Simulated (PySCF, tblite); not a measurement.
**C₂H₁₃AlN₂Si₃: geometry, infrared bands and NMR shifts**

What infrared bands and NMR shifts should C₂H₁₃AlN₂Si₃ (`[SiH3][CH2][AlH][N]1[SiH2]CN[SiH2]1`) show?

Computed with tblite 0.8.0 and PySCF 2.14.0, with density-fitted response routines of our own, on a single molecule in the gas phase. Atoms are numbered from 0 throughout.

## Step 1: The molecule as given

21 atoms, charge 0, multiplicity 1; geometry from: force field or distance geometry start.

Bonds of the start (Å): Si0–C1 1.85, C1–Al2 2.02, Al2–N3 1.91, N3–Si4 1.78, Si4–C5 1.88, C5–N6 1.45, N6–Si7 1.79, Si7–N3 1.80, Si0–H8 1.48, Si0–H9 1.49, Si0–H10 1.47, C1–H11 1.11, C1–H12 1.12, Al2–H13 1.61, Si4–H14 1.46, Si4–H15 1.46, C5–H16 1.11, C5–H17 1.11, N6–H18 1.05, Si7–H19 1.46, Si7–H20 1.46.

## Step 2: Relaxing the molecule with GFN2-xTB

Job settings and geometry (Å):

```
{"job": {"kind": "relax", "xc": "GFN2-xTB", "basis": "xTB"}, "charge": 0, "multiplicity": 1}
Si    -3.630500     0.571300    -0.089200
C     -2.694400    -0.998300     0.216100
Al    -0.848000    -0.539700     0.894900
N      0.519600    -0.595200    -0.438800
Si     2.014300    -1.364400     0.144400
C      3.280200    -0.063300    -0.335600
N      2.699400     1.189900     0.095700
Si     1.088500     1.093300    -0.670500
H     -2.867700     1.456500    -0.990800
H     -4.975200     0.283400    -0.662000
H     -3.885100     1.333900     1.141500
H     -2.642300    -1.553800    -0.745600
H     -3.201200    -1.587100     1.019200
H     -0.776000     0.702100     1.911200
H      2.250800    -2.529800    -0.697600
H      2.049000    -1.631900     1.578900
H      4.277000    -0.260200     0.101600
H      3.312100    -0.034000    -1.449400
H      2.621700     1.250700     1.145000
H      0.113100     1.993000    -0.069800
H      1.285800     1.300700    -2.099400
```

On the command line:

```console
$ OMP_NUM_THREADS=1 python probes_run.py task.json out
```

This one command runs all jobs of the session in turn.

What it wrote:

```text
step      E/eV     max force
  0    -626.76833    2.087
  1    -627.01769    1.718
  2    -627.25832    1.033
  3    -627.36541    0.848
  4    -627.46248    0.706
  5    -627.50524    0.525
  6    -627.53067    0.325
  7    -627.55208    0.333
  8    -627.56994    0.272
  9    -627.58393    0.247
 10    -627.59953    0.281
 11    -627.61879    0.357
 12    -627.64117    0.472
 13    -627.66493    0.444
 14    -627.68686    0.314
 15    -627.70260    0.269
 16    -627.71452    0.261
 17    -627.72755    0.348
 18    -627.74195    0.287
 19    -627.75726    0.315
 20    -627.77226    0.329
 21    -627.78537    0.293
 22    -627.79711    0.298
 23    -627.80975    0.234
 24    -627.82396    0.249
 25    -627.83794    0.247
 26    -627.84836    0.276
 27    -627.85314    0.505
 28    -627.85830    0.489
 29    -627.86605    0.206
 30    -627.87414    0.130
 31    -627.88421    0.179
 32    -627.89142    0.323
 33    -627.89785    0.265
 34    -627.90617    0.176
 35    -627.91129    0.266
 36    -627.91627    0.337
 37    -627.92217    0.391
 38    -627.93121    0.288
 39    -627.94952    0.362
 40    -627.95927    0.228
 41    -627.96623    0.867
 42    -627.98101    0.232
 43    -627.98836    0.185
 44    -627.99524    0.994
 45    -628.01115    0.248
 46    -628.01884    0.246
 47    -628.03677    0.410
 48    -628.04187    0.171
 49    -628.04651    0.104
 50    -628.04988    0.084
 51    -628.05121    0.092
 52    -628.05370    0.137
 53    -628.05560    0.118
 54    -628.05707    0.082
 55    -628.05791    0.056
 56    -628.05860    0.061
 57    -628.05929    0.082
 58    -628.06003    0.081
 59    -628.06078    0.089
 60    -628.06144    0.064
 61    -628.06190    0.043
 62    -628.06218    0.051
 63    -628.06241    0.040
 64    -628.06269    0.045
 65    -628.06301    0.035
 66    -628.06327    0.032
 67    -628.06346    0.030
 68    -628.06362    0.033
 69    -628.06379    0.035
 70    -628.06398    0.031
 71    -628.06418    0.029
 72    -628.06438    0.034
 73    -628.06460    0.044
 74    -628.06487    0.061
 75    -628.06518    0.067
 76    -628.06556    0.062
 77    -628.06604    0.066
 78    -628.06658    0.062
 79    -628.06707    0.055
 80    -628.06749    0.048
 81    -628.06791    0.067
 82    -628.06843    0.067
 83    -628.06909    0.070
 84    -628.06946    0.132
 85    -628.07015    0.070
 86    -628.07059    0.062
 87    -628.07155    0.053
 88    -628.07194    0.040
 89    -628.07259    0.044
 90    -628.07300    0.045
 91    -628.07324    0.040
 92    -628.07355    0.033
 93    -628.07381    0.031
 94    -628.07408    0.033
 95    -628.07435    0.035
 96    -628.07461    0.033
 97    -628.07484    0.033
 98    -628.07502    0.041
 99    -628.07516    0.036
100    -628.07531    0.041
101    -628.07547    0.034
102    -628.07564    0.029
103    -628.07579    0.031
104    -628.07591    0.034
105    -628.07609    0.032
106    -628.07641    0.043
107    -628.07697    0.059
108    -628.07780    0.063
109    -628.07869    0.064
110    -628.07947    0.076
111    -628.08024    0.075
112    -628.08123    0.077
113    -628.08250    0.096
114    -628.08378    0.092
115    -628.08449    0.099
116    -628.08560    0.068
117    -628.08646    0.056
118    -628.08819    0.063
119    -628.08903    0.067
120    -628.09026    0.073
121    -628.09099    0.071
122    -628.09169    0.065
123    -628.09227    0.056
124    -628.09286    0.067
125    -628.09322    0.044
126    -628.09370    0.041
127    -628.09426    0.040
128    -628.09458    0.047
129    -628.09497    0.040
130    -628.09524    0.030
131    -628.09548    0.028
132    -628.09568    0.027
133    -628.09584    0.032
134    -628.09598    0.026
135    -628.09613    0.031
136    -628.09631    0.034
137    -628.09654    0.029
138    -628.09686    0.039
139    -628.09725    0.045
140    -628.09763    0.053
141    -628.09794    0.050
142    -628.09815    0.032
143    -628.09832    0.031
144    -628.09850    0.031
145    -628.09872    0.041
146    -628.09897    0.039
147    -628.09924    0.037
148    -628.09949    0.038
149    -628.09977    0.040
150    -628.10013    0.050
151    -628.10059    0.049
152    -628.10108    0.047
153    -628.10154    0.054
154    -628.10193    0.053
155    -628.10239    0.083
156    -628.10300    0.099
157    -628.10415    0.085
158    -628.10499    0.076
159    -628.10324    0.206
160    -628.10544    0.170
161    -628.10649    0.130
162    -628.10725    0.044
163    -628.10770    0.066
164    -628.10819    0.058
165    -628.10857    0.048
166    -628.10877    0.038
167    -628.10901    0.029
168    -628.10924    0.031
169    -628.10936    0.028
170    -628.10954    0.032
171    -628.10969    0.036
172    -628.10983    0.027
173    -628.10997    0.029
174    -628.11013    0.040
175    -628.11028    0.039
176    -628.11043    0.029
177    -628.11055    0.026
178    -628.11069    0.027
179    -628.11086    0.043
180    -628.11108    0.049
181    -628.11133    0.042
182    -628.11161    0.044
183    -628.11194    0.049
184    -628.11237    0.060
185    -628.11295    0.052
186    -628.11362    0.056
187    -628.11444    0.082
188    -628.11532    0.079
189    -628.11647    0.085
190    -628.11725    0.076
191    -628.11815    0.076
192    -628.11879    0.100
193    -628.11970    0.107
194    -628.12060    0.095
195    -628.12150    0.057
196    -628.12203    0.053
197    -628.12267    0.057
198    -628.12320    0.049
199    -628.12366    0.054
200    -628.12401    0.054
201    -628.12428    0.034
202    -628.12458    0.034
203    -628.12487    0.044
204    -628.12513    0.053
205    -628.12540    0.047
206    -628.12564    0.036
207    -628.12584    0.026
208    -628.12601    0.024
209    -628.12617    0.026
210    -628.12635    0.028
211    -628.12650    0.026
212    -628.12662    0.023
213    -628.12672    0.022
214    -628.12682    0.027
215    -628.12691    0.026
216    -628.12702    0.029
217    -628.12714    0.028
218    -628.12725    0.022
219    -628.12735    0.025
220    -628.12746    0.035
221    -628.12758    0.037
222    -628.12775    0.040
223    -628.12793    0.038
224    -628.12813    0.037
225    -628.12833    0.044
226    -628.12851    0.034
227    -628.12863    0.021
228    -628.12874    0.028
229    -628.12885    0.026
230    -628.12901    0.021
231    -628.12909    0.023
232    -628.12920    0.019
233    -628.12930    0.024
234    -628.12942    0.025
235    -628.12952    0.018
236    -628.12960    0.023
237    -628.12966    0.022
238    -628.12972    0.016
239    -628.12977    0.015
240    -628.12983    0.017
241    -628.12990    0.016
242    -628.12996    0.014
243    -628.13001    0.014
244    -628.13006    0.018
245    -628.13012    0.022
246    -628.13020    0.022
247    -628.13028    0.023
248    -628.13033    0.016
249    -628.13035    0.011
250    -628.13036    0.009
```

The steps of the relaxation: (not every step is listed)

```
step  energy from step 0 (eV)  largest force (eV/Å)
   0                   0.0000                2.0870
   1                  -0.2494                1.7176
   2                  -0.4900                1.0325
   3                  -0.5971                0.8478
   4                  -0.6942                0.7055
   5                  -0.7369                0.5252
   6                  -0.7623                0.3250
   7                  -0.7838                0.3329
   8                  -0.8016                0.2718
  31                  -1.1159                0.1794
  54                  -1.2887                0.0819
  77                  -1.2977                0.0661
 100                  -1.3070                0.0414
 123                  -1.3239                0.0562
 146                  -1.3306                0.0390
 169                  -1.3410                0.0279
 192                  -1.3505                0.0998
 215                  -1.3586                0.0263
 238                  -1.3614                0.0164
 245                  -1.3618                0.0218
 246                  -1.3619                0.0220
 247                  -1.3619                0.0234
 248                  -1.3620                0.0156
 249                  -1.3620                0.0106
 250                  -1.3620                0.0092
```

Close pairs (by a distance rule), those that changed most:

```
   bond  before (Å)  after (Å)  change (Å)
 Al2–N3       1.911      1.809      -0.102
 N6–Si7       1.786      1.707      -0.079
Al2–H13       1.606      1.547      -0.059
 Si0–C1       1.853      1.904      +0.051
 N6–H18       1.054      1.007      -0.047
 N3–Si7       1.797      1.757      -0.040
 N3–Si4       1.779      1.741      -0.039
 C1–Al2       2.020      1.986      -0.034
```

The final coordinates are the input of the step that follows.

## Step 3: Harmonic vibrations with GFN2-xTB

Job settings and geometry (Å):

```
{"job": {"kind": "ir", "xc": "GFN2-xTB", "basis": "xTB"}, "charge": 0, "multiplicity": 1}
Si    -3.314693     0.937083    -0.060145
C     -2.818344    -0.900835    -0.052760
Al    -0.996167    -1.285937     0.636821
N      0.539472    -0.432671     0.206468
Si     2.045337    -1.113112     0.753527
C      3.267453     0.075707    -0.104008
N      2.479010     1.164205    -0.640155
Si     0.776951     1.047858    -0.708836
H     -2.588861     1.687509    -1.088582
H     -4.755793     1.063458    -0.340035
H     -3.066731     1.525643     1.264675
H     -2.963493    -1.297418    -1.066133
H     -3.520861    -1.454100     0.585608
H     -0.750656    -2.411946     1.669083
H      2.228691    -2.490585     0.267286
H      2.197629    -1.048163     2.215196
H      4.012532     0.468365     0.594314
H      3.823409    -0.430912    -0.901355
H      3.003162     1.858684    -1.146246
H      0.159321     2.188948    -0.020116
H      0.233713     0.865162    -2.065077
```

What it wrote:

```text
mode    cm-1     km/mol
  1      21.1      0.07
  2      30.9      0.79
  3      47.3      0.04
  4      59.9      7.62
  5      63.9      1.44
  6      70.7      0.35
  7     109.6      0.18
  8     155.1      1.71
  9     189.8      3.77
 10     269.5      1.51
 11     364.9     59.03
 12     376.3     19.81
 13     440.5      4.87
 14     460.4     24.35
 15     464.3     19.65
 16     494.4     65.20
 17     507.6     53.54
 18     526.2      2.43
 19     537.3      5.84
 20     541.1     38.01
 21     555.0    123.08
 22     606.6    146.54
 23     647.7    351.45
 24     671.5    359.09
 25     705.2     62.70
 26     743.4     98.03
 27     760.4     77.64
 28     774.5    192.53
 29     780.3    160.58
 30     789.2     41.73
 31     798.7    370.26
 32     802.5    206.89
 33     813.8    283.34
 34     853.8     59.18
 35     917.4    431.08
 36     919.7    169.86
 37     922.3    503.51
 38     993.1     98.51
 39    1141.9     38.10
 40    1166.5      7.98
 41    1190.9     59.94
 42    1359.4     46.67
 43    1406.1      2.19
 44    1501.4      2.37
 45    1759.7    367.98
 46    2146.3    214.15
 47    2166.0    526.68
 48    2178.5    572.03
 49    2189.3    213.87
 50    2193.3    303.34
 51    2199.4    261.46
 52    2240.7    306.86
 53    2870.7     47.46
 54    2876.7     86.60
 55    2882.7     24.17
 56    2925.8     64.10
 57    3462.7      6.27
```

The strongest bands and the atoms that carry them (share of the mass-weighted mode):

```
cm⁻¹  km/mol                                  atoms
 648   351.4                     H15 37 %, H14 30 %
 672   359.1           H20 22 %, H13 21 %, H19 21 %
 799   370.3             H9 39 %, H10 23 %, H8 22 %
 917   431.1  N3 53 %, Si4 14 %, H11 13 %, H12 11 %
 922   503.5                      N3 68 %, Si7 12 %
1760   368.0                               H13 96 %
2166   526.7                     H14 68 %, H15 23 %
2178   572.0                      H9 81 %, H10 11 %
```

## Step 4: NMR shieldings: PBE0/pcSseg-1

Same as in step 3 but for these lines:

```diff
@@ -1,2 +1,2 @@
-{"job": {"kind": "ir", "xc": "GFN2-xTB", "basis": "xTB"}, "charge": 0, "multiplicity": 1}
+{"job": {"kind": "nmr", "xc": "PBE0", "basis": "pcSseg-1"}, "charge": 0, "multiplicity": 1}
 Si    -3.314693     0.937083    -0.060145
```

Method: GIAO PBE0/pcSseg-1 NMR shielding, non-relativistic, gas phase.

What it wrote:

```text
coarse grid: 18856 points
cycle   1  E = -1303.6147879659  dE =  5.242e-01  |g| = 7.099e-01  |ddm| = 4.231e+00
cycle   2  E = -1303.4578996024  dE =  1.569e-01  |g| = 1.070e+00  |ddm| = 1.485e+00
cycle   3  E = -1303.7252064421  dE = -2.673e-01  |g| = 1.306e-01  |ddm| = 1.024e+00
cycle   4  E = -1303.7285194595  dE = -3.313e-03  |g| = 5.596e-02  |ddm| = 1.525e-01
cycle   5  E = -1303.7292712218  dE = -7.518e-04  |g| = 1.141e-02  |ddm| = 5.575e-02
cycle   6  E = -1303.7292969219  dE = -2.570e-05  |g| = 3.471e-03  |ddm| = 1.312e-02
cycle   7  E = -1303.7292995067  dE = -2.585e-06  |g| = 7.799e-04  |ddm| = 3.474e-03
final grid: 161904 points
cycle   8  E = -1303.7686776166  dE = -1.955e-05  |g| = 8.071e-03  |ddm| = 2.089e-02
cycle   9  E = -1303.7686613410  dE =  1.628e-05  |g| = 1.156e-02  |ddm| = 1.663e-02
cycle  10  E = -1303.7686930855  dE = -3.174e-05  |g| = 1.035e-03  |ddm| = 1.002e-02
cycle  11  E = -1303.7686932896  dE = -2.040e-07  |g| = 3.550e-04  |ddm| = 1.018e-03
cycle  12  E = -1303.7686933181  dE = -2.849e-08  |g| = 6.206e-05  |ddm| = 3.316e-04
cycle  13  E = -1303.7686933187  dE = -6.701e-10  |g| = 2.969e-05  |ddm| = 6.925e-05
converged SCF energy = -1303.7686933187

GIAO shielding tensors (ppm)
atom      isotropic    diamagn.    paramagn.     s11        s22        s33       span
  0 Si     426.368     879.311    -452.943    396.865    413.991    468.248     71.383
  1 C      198.449     257.177     -58.728    189.615    202.152    203.579     13.964
  2 Al     340.007     799.367    -459.360    289.503    353.621    376.897     87.394
  3 N      211.245     331.587    -120.342    132.225    230.840    270.672    138.447
  4 Si     369.912     879.191    -509.279    322.632    361.598    425.504    102.872
  5 C      158.369     246.981     -88.612    139.317    142.019    193.771     54.454
  6 N      255.082     324.680     -69.598    197.903    240.524    326.818    128.915
  7 Si     369.516     881.165    -511.648    329.184    361.459    417.906     88.721
  8 H       27.612      30.147      -2.534     23.695     27.164     31.978      8.284
  9 H       27.424      28.069      -0.645     23.582     25.104     33.585     10.003
 10 H       27.687      29.698      -2.012     24.487     26.209     32.363      7.876
 11 H       31.870      31.613       0.258     27.660     28.335     39.616     11.956
 12 H       31.839      29.299       2.540     26.760     28.705     40.053     13.293
 13 H       26.579      30.575      -3.996     22.049     25.788     31.899      9.850
 14 H       26.467      28.875      -2.408     22.656     24.595     32.150      9.494
 15 H       26.475      28.994      -2.519     22.587     24.367     32.471      9.884
 16 H       28.720      27.689       1.030     23.586     26.478     36.095     12.510
 17 H       28.758      28.269       0.489     23.388     26.462     36.423     13.035
 18 H       31.831      31.401       0.430     21.147     29.692     44.653     23.506
 19 H       26.159      31.814      -5.655     21.727     25.304     31.447      9.720
 20 H       26.104      31.687      -5.584     22.024     25.016     31.271      9.247
```

Wall time 94 s (1 thread of Arm Neoverse N1, shared host); peak memory 0.97 GiB.

The references, computed at this level on geometries of the same kind, shield at (ppm): 1H TMS 31.72, 13C TMS 186.9, 29Si TMS 349.2, 15N NH3 267.7, 27Al AlH4- 490.0. Their shielding less the atom's gives the shift. The references are single molecules in the gas phase, so shifts against H2O, NH3, PH3, H3PO4 or CFCl3 are not on the usual liquid scales and can be off by tens of ppm. Shifts against hydride references such as AlH4− lie on their own scale. Atoms listed in one row are averaged.

```
      atoms                                                   environment  σ (ppm)  δ (ppm)
         C5                                    sp3 CH2 bonded to N and Si    158.4     28.6
         C1                                   sp3 CH2 bonded to Al and Si    198.4    -11.5
   H19, H20     hydrogen on a silicon bonded to 2 N, in a 5-membered ring    26.13     5.59
   H14, H15    hydrogen on a silicon bonded to C, N, in a 5-membered ring    26.47     5.25
        H13                       hydrogen on an aluminium bonded to C, N    26.58     5.14
H8, H9, H10                             hydrogen on a silicon bonded to C    27.57     4.14
   H16, H17                     hydrogen on an sp3 CH2 bonded to N and Si    28.74     2.98
        H18  hydrogen on a nitrogen bonded to C, Si, in a 5-membered ring    31.83    -0.11
   H11, H12                    hydrogen on an sp3 CH2 bonded to Al and Si    31.85    -0.14
        Si7              silicon bonded to 2 N, 2 H, in a 5-membered ring    369.5    -20.4
        Si4             silicon bonded to C, N, 2 H, in a 5-membered ring    369.9    -20.8
        Si0                                      silicon bonded to C, 3 H    426.4    -77.2
        Al2                                   aluminium bonded to C, N, H    340.0    150.0
         N3             nitrogen bonded to Al, 2 Si, in a 5-membered ring    211.2     56.5
         N6             nitrogen bonded to C, Si, H, in a 5-membered ring    255.1     12.6
```

Charges from the same density, by scheme (e):

```
atoms  Mulliken    IAO  Hirshfeld  ESP fit
  Si0      0.46   0.60       0.30     0.56
   C1     -0.94  -0.89      -0.30    -0.61
  Al2      1.05   0.91       0.54     0.83
   N3     -1.15  -1.05      -0.41    -0.59
  Si4      0.78   0.89       0.36     0.45
   C5     -0.30  -0.42      -0.12    -0.06
   N6     -0.69  -0.69      -0.25    -0.70
  Si7      0.91   1.01       0.38     0.73
```

Mayer bond orders: Si0–C1 0.94, C1–Al2 0.83, Al2–N3 0.88, N3–Si4 0.91, Si4–C5 0.90, C5–N6 0.94, N6–Si7 1.02, Si7–N3 0.87.

Ring of atoms N3, Si4, C5, N6, Si7: NICS(0) -5.6, NICS(1) -2.1, NICS(1)zz -2.1 ppm (means of both faces).

## Step 5: Outcome

| quantity | value |
| --- | --- |
| strongest single infrared mode (GFN2-xTB) | 2178 cm⁻¹, 572 km/mol |
| zero-point energy (GFN2-xTB) | 85.3 kcal/mol |
| 13C shifts against TMS (PBE0/pcSseg-1) | 28.6, -11.5 ppm |
| 1H shifts against TMS (PBE0/pcSseg-1, means over atoms taken as alike) | 5.59, 5.25, 5.14, 4.14, 2.98, -0.11, -0.14 ppm |
| 29Si shifts against TMS (PBE0/pcSseg-1) | -20.4, -20.8, -77.2 ppm |
| 27Al shifts against AlH4- (PBE0/pcSseg-1) | 150.0 ppm |
| 15N shifts against NH3 (PBE0/pcSseg-1) | 56.5, 12.6 ppm |

Over 250 steps the energy fell by 1.362 eV; of the close pairs, Al2–N3 changed most, 1.911 to 1.809 Å. All 57 modes are real, so the xTB geometry is a minimum. The strongest single mode, at 2178 cm⁻¹, moves mainly H9. GFN2-xTB is a fitted tight-binding method: band positions and strengths are rough. Its intensities can rank the bands wrongly. The most deshielded carbon is C5 (sp3 CH2 bonded to N and Si), at 28.6 ppm: pulled downfield by the heteroatom. At PBE0/pcSseg-1: Shielding is most anisotropic at N3 (span 138 ppm, paramagnetic term -120 ppm).
